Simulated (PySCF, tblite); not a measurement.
# C₈H₁₃FN+, a complex of two parts: infrared bands, interaction energy and NMR shifts, part 3 of 3

tblite 0.8.0 and PySCF 2.14.0. Atoms count from 0, parts from 1.

## (6) Shielding tensors: B97-D/cc-pVDZ in acetonitrile

Job settings and geometry (Å):

```
{"job": {"kind": "nmr", "xc": "B97-D", "basis": "cc-pVDZ", "pop": false, "solvent": "acetonitrile"}, "charge": 1, "multiplicity": 1, "parts": [{"atoms": "0-11", "charge": 0, "multiplicity": 1}, {"atoms": "12-22", "charge": 1, "multiplicity": 1}]}
F      2.603107    -0.088061    -0.578745
C      1.240707    -0.005004    -0.337405
C      0.527316    -1.178892    -0.224359
C     -0.833860    -1.090122     0.018446
C     -1.441098     0.148758     0.141406
C     -0.694973     1.309789     0.021308
C      0.667736     1.243001    -0.221804
H      1.021478    -2.132588    -0.323027
H     -1.416220    -1.992809     0.111370
H     -2.501304     0.208905     0.331169
H     -1.170786     2.272630     0.116800
H      1.269327     2.132914    -0.318407
C      5.591389    -1.759121    -0.057523
N      5.415731    -0.529499    -0.853158
C      6.000557    -0.629915    -2.203460
H      6.649487    -1.962149     0.094769
H      5.106786    -1.653060     0.910396
H      5.145228    -2.602509    -0.580434
H      4.404382    -0.330720    -0.927567
H      5.840064     0.260215    -0.353246
H      5.853888     0.298253    -2.751071
H      7.067755    -0.834619    -2.137471
H      5.521867    -1.438778    -2.751758
```

With the program's defaults for keys left out, this is: GIAO B97-D/cc-pVDZ NMR shielding, non-relativistic, IEF-PCM acetonitrile.

The program printed:

```text
coarse grid: 18896 points
cycle   1  E = -466.7151042281  dE =  1.203e+00  |g| = 6.432e-01  |ddm| = 9.477e+00
cycle   2  E = -466.6083124146  dE =  1.068e-01  |g| = 9.662e-01  |ddm| = 2.671e+00
cycle   3  E = -466.8032227389  dE = -1.949e-01  |g| = 1.676e-01  |ddm| = 1.541e+00
cycle   4  E = -466.8102493281  dE = -7.027e-03  |g| = 5.159e-02  |ddm| = 3.484e-01
cycle   5  E = -466.8109494994  dE = -7.002e-04  |g| = 1.575e-02  |ddm| = 9.593e-02
cycle   6  E = -466.8110090328  dE = -5.953e-05  |g| = 4.482e-03  |ddm| = 3.008e-02
cycle   7  E = -466.8110140609  dE = -5.028e-06  |g| = 9.738e-04  |ddm| = 6.988e-03
final grid: 182096 points
cycle   8  E = -466.8167877051  dE = -8.422e-05  |g| = 1.120e-02  |ddm| = 8.538e-02
cycle   9  E = -466.8167339115  dE =  5.379e-05  |g| = 2.096e-02  |ddm| = 4.052e-02
cycle  10  E = -466.8168088080  dE = -7.490e-05  |g| = 6.477e-04  |ddm| = 2.685e-02
cycle  11  E = -466.8168088788  dE = -7.079e-08  |g| = 3.312e-04  |ddm| = 1.364e-03
cycle  12  E = -466.8168089049  dE = -2.612e-08  |g| = 8.490e-05  |ddm| = 5.695e-04
cycle  13  E = -466.8168089067  dE = -1.767e-09  |g| = 3.064e-05  |ddm| = 1.771e-04
cycle  14  E = -466.8168089069  dE = -2.507e-10  |g| = 9.143e-06  |ddm| = 6.021e-05
converged SCF energy = -466.8168089069

GIAO shielding tensors (ppm)
atom      isotropic    diamagn.    paramagn.     s11        s22        s33       span
  0 F      302.641     480.309    -177.668    230.525    336.127    341.270    110.745
  1 C       33.064     261.919    -228.855    -31.501     50.689     80.004    111.505
  2 C       84.850     260.562    -175.712     10.431     68.146    175.973    165.543
  3 C       70.097     256.569    -186.473    -22.569     52.992    179.868    202.437
  4 C       75.598     256.224    -180.626    -18.831     59.164    186.460    205.290
  5 C       70.222     256.171    -185.949    -22.107     52.788    179.983    202.090
  6 C       85.161     259.806    -174.645     11.006     68.095    176.383    165.377
  7 H       24.649      35.195     -10.546     21.007     24.405     28.534      7.527
  8 H       24.301      32.735      -8.434     21.101     24.361     27.439      6.338
  9 H       24.513      32.275      -7.762     21.529     24.719     27.290      5.761
 10 H       24.305      32.261      -7.957     21.115     24.469     27.329      6.214
 11 H       24.665      33.848      -9.183     21.121     24.416     28.458      7.337
 12 C      157.447     244.144     -86.697    135.324    141.813    195.204     59.880
 13 N      218.223     309.030     -90.807    215.779    218.899    219.992      4.213
 14 C      157.527     234.971     -77.444    134.982    141.981    195.617     60.635
 15 H       28.841      19.221       9.619     25.074     26.900     34.548      9.474
 16 H       28.652      35.291      -6.639     24.745     27.040     34.170      9.425
 17 H       28.868      31.957      -3.088     25.981     26.716     33.907      7.926
 18 H       25.368      47.727     -22.359     15.676     19.641     40.787     25.111
 19 H       26.725      27.186      -0.461     20.836     23.181     36.158     15.322
 20 H       28.660      26.848       1.812     24.557     26.558     34.866     10.309
 21 H       28.862      14.502      14.359     25.245     26.750     34.590      9.345
 22 H       28.897      27.748       1.149     25.492     27.273     33.926      8.434

== part 1 alone, relaxed ==
coarse grid: 10704 points
cycle   1  E = -331.1911803613  dE =  1.009e+00  |g| = 6.095e-01  |ddm| = 7.470e+00
cycle   2  E = -331.0935737514  dE =  9.761e-02  |g| = 9.312e-01  |ddm| = 2.722e+00
cycle   3  E = -331.2658233900  dE = -1.722e-01  |g| = 1.552e-01  |ddm| = 1.564e+00
cycle   4  E = -331.2721819622  dE = -6.359e-03  |g| = 3.959e-02  |ddm| = 3.150e-01
cycle   5  E = -331.2725737153  dE = -3.918e-04  |g| = 1.539e-02  |ddm| = 7.795e-02
cycle   6  E = -331.2726336652  dE = -5.995e-05  |g| = 3.254e-03  |ddm| = 2.835e-02
cycle   7  E = -331.2726362704  dE = -2.605e-06  |g| = 7.555e-04  |ddm| = 5.236e-03
final grid: 105712 points
cycle   8  E = -331.2739365176  dE = -4.023e-05  |g| = 1.336e-02  |ddm| = 8.131e-02
cycle   9  E = -331.2738618795  dE =  7.464e-05  |g| = 2.506e-02  |ddm| = 5.466e-02
cycle  10  E = -331.2739658393  dE = -1.040e-04  |g| = 6.721e-04  |ddm| = 3.564e-02
cycle  11  E = -331.2739659420  dE = -1.027e-07  |g| = 2.751e-04  |ddm| = 1.411e-03
cycle  12  E = -331.2739659620  dE = -2.001e-08  |g| = 7.914e-05  |ddm| = 5.144e-04
cycle  13  E = -331.2739659635  dE = -1.574e-09  |g| = 2.606e-05  |ddm| = 1.620e-04
cycle  14  E = -331.2739659637  dE = -1.703e-10  |g| = 9.568e-06  |ddm| = 5.480e-05
converged SCF energy = -331.2739659637

GIAO shielding tensors (ppm)
atom      isotropic    diamagn.    paramagn.     s11        s22        s33       span
  0 F      289.845     474.278    -184.433    217.267    296.093    356.175    138.908
  1 C       35.478     254.210    -218.732    -35.728     48.136     94.026    129.754
  2 C       84.684     256.791    -172.107      9.456     68.648    175.949    166.492
  3 C       70.894     254.326    -183.432    -22.477     54.687    180.473    202.949
  4 C       77.306     254.377    -177.072    -16.586     62.645    185.859    202.445
  5 C       70.924     254.324    -183.400    -22.359     54.645    180.486    202.845
  6 C       84.708     256.788    -172.081      9.556     68.588    175.979    166.424
  7 H       24.797      30.888      -6.091     21.696     24.780     27.917      6.221
  8 H       24.380      30.770      -6.390     21.347     24.467     27.326      5.979
  9 H       24.646      30.936      -6.290     21.771     24.715     27.452      5.681
 10 H       24.379      30.766      -6.387     21.345     24.472     27.318      5.973
 11 H       24.796      30.881      -6.085     21.694     24.783     27.910      6.216

== part 2 alone, relaxed ==
coarse grid: 8200 points
cycle   1  E = -135.5210723574  dE =  2.025e-01  |g| = 2.718e-01  |ddm| = 5.847e+00
cycle   2  E = -135.5110088838  dE =  1.006e-02  |g| = 3.531e-01  |ddm| = 1.092e+00
cycle   3  E = -135.5404721812  dE = -2.946e-02  |g| = 4.826e-02  |ddm| = 5.723e-01
cycle   4  E = -135.5408803634  dE = -4.082e-04  |g| = 1.727e-02  |ddm| = 9.428e-02
cycle   5  E = -135.5409497824  dE = -6.942e-05  |g| = 2.291e-03  |ddm| = 2.861e-02
cycle   6  E = -135.5409511017  dE = -1.319e-06  |g| = 2.316e-04  |ddm| = 3.137e-03
final grid: 76384 points
cycle   7  E = -135.5423968696  dE = -3.247e-05  |g| = 3.238e-03  |ddm| = 3.728e-02
cycle   8  E = -135.5423934809  dE =  3.389e-06  |g| = 5.198e-03  |ddm| = 1.109e-02
cycle   9  E = -135.5423989587  dE = -5.478e-06  |g| = 2.338e-04  |ddm| = 6.874e-03
cycle  10  E = -135.5423989711  dE = -1.246e-08  |g| = 7.673e-05  |ddm| = 4.508e-04
cycle  11  E = -135.5423989726  dE = -1.486e-09  |g| = 1.431e-05  |ddm| = 1.587e-04
cycle  12  E = -135.5423989727  dE = -5.247e-11  |g| = 1.047e-06  |ddm| = 2.648e-05
converged SCF energy = -135.5423989727

GIAO shielding tensors (ppm)
atom      isotropic    diamagn.    paramagn.     s11        s22        s33       span
  0 C      156.769     246.301     -89.533    133.767    141.156    195.384     61.617
  1 N      217.375     305.884     -88.509    214.231    217.996    219.897      5.667
  2 C      156.795     246.294     -89.499    133.829    141.132    195.425     61.596
  3 H       28.864      29.838      -0.974     25.429     27.091     34.071      8.641
  4 H       28.635      28.251       0.384     24.754     26.276     34.874     10.119
  5 H       28.864      29.838      -0.975     25.436     27.085     34.071      8.635
  6 H       26.565      27.990      -1.424     19.709     23.767     36.220     16.511
  7 H       26.570      28.001      -1.431     19.705     23.782     36.224     16.519
  8 H       28.641      28.257       0.384     24.757     26.283     34.883     10.126
  9 H       28.870      29.846      -0.976     25.439     27.097     34.074      8.635
 10 H       28.864      29.834      -0.970     25.436     27.081     34.076      8.641
```

Run time: 26 s. Hardware: 1 thread of AMD EPYC 9R45, shared host; peak memory 0.95 GiB.

In short: σ C1 33.1, C3 70.1, C5 70.2, C4 75.6, H8 24.30, H10 24.30 ppm.

## (7) Side by side: NMR shifts

Isotropic shieldings (ppm) of some atoms, chosen among heavy atoms and hydrogens apart, with basis size and wall time:

| run | C1 | C5 | C3 | C4 | H10 | H9 | F0 | functions | time |
| --- | --- | --- | --- | --- | --- | --- | --- | --- | --- |
| PBE0/pcSseg-1 | 12.9 | 48.3 | 48.7 | 51.8 | 23.69 | 23.77 | 332.6 | 235 | 35 s |
| B97-D/cc-pVDZ in acetonitrile | 33.1 | 70.2 | 70.1 | 75.6 | 24.30 | 24.51 | 302.6 | 205 | 26 s |

## (8) Summary of results

What follows sums up all 3 parts.

| quantity | value |
| --- | --- |
| binding energy (GFN2-xTB) | -12.89 kcal/mol (rough: tight binding is poor for bare ions) |
| strongest single infrared mode (GFN2-xTB) | 3142 cm⁻¹ |
| interaction energy, counterpoise (PBE0-D3(BJ)/def2-SVP) | -12.81 kcal/mol |
| superposition error | 1.50 kcal/mol |
| binding energy (with deformation) | -11.58 kcal/mol |
| ΔG of binding, 298 K, 1 atm (xTB thermal terms) | -1.1 kcal/mol |
| 13C shifts against TMS (PBE0/pcSseg-1) | 174.0, 138.6, 138.3, 135.1, 119.2, 118.7, 38.2, 37.9 ppm |
| 1H shifts against TMS (PBE0/pcSseg-1) | 8.02, 8.00, 7.94, 7.43, 7.34, 6.68, 4.40, 3.53, 3.47, 3.21, 3.21, 3.21, 3.19 ppm |
| 19F shifts against CFCl3 (PBE0/pcSseg-1) | -161.7 ppm |
| 15N shifts against NH3 (PBE0/pcSseg-1) | 53.0 ppm |
| largest proton shift on binding | H18, +1.91 ppm |
| range of the shielding of F0 | 302.6 to 332.6 ppm |

At its xTB geometry the search ends with the contact H18···F0 (hydrogen bond, 1.85 Å); 4 starts can't prove it the lowest minimum. No mode is clearly imaginary at GFN2-xTB; the softest is at -8 cm⁻¹, numerical noise about zero. The attractive terms split as electrostatic 50 %, orbital 45 %, dispersion 5 %, against 3.65 kcal/mol of Pauli repulsion. With harmonic xTB thermal terms the free energy of binding in the gas phase is about -1.1 kcal/mol; soft modes make that rough. The geometry is that of tight binding, not a minimum at this level, so the binding values are rough. NICS(1)zz of -29 ppm above the planar ring from C1 marks a diatropic (aromatic) ring current. On binding (GIAO PBE0/pcSseg-1 NMR shielding, non-relativistic, gas phase), H18 moves most among the protons, 1.91 ppm downfield. In ppm, F0 moves most: its shielding spreads over 30.0 ppm, from 302.6 (B97-D/cc-pVDZ in acetonitrile) to 332.6 (PBE0/pcSseg-1).
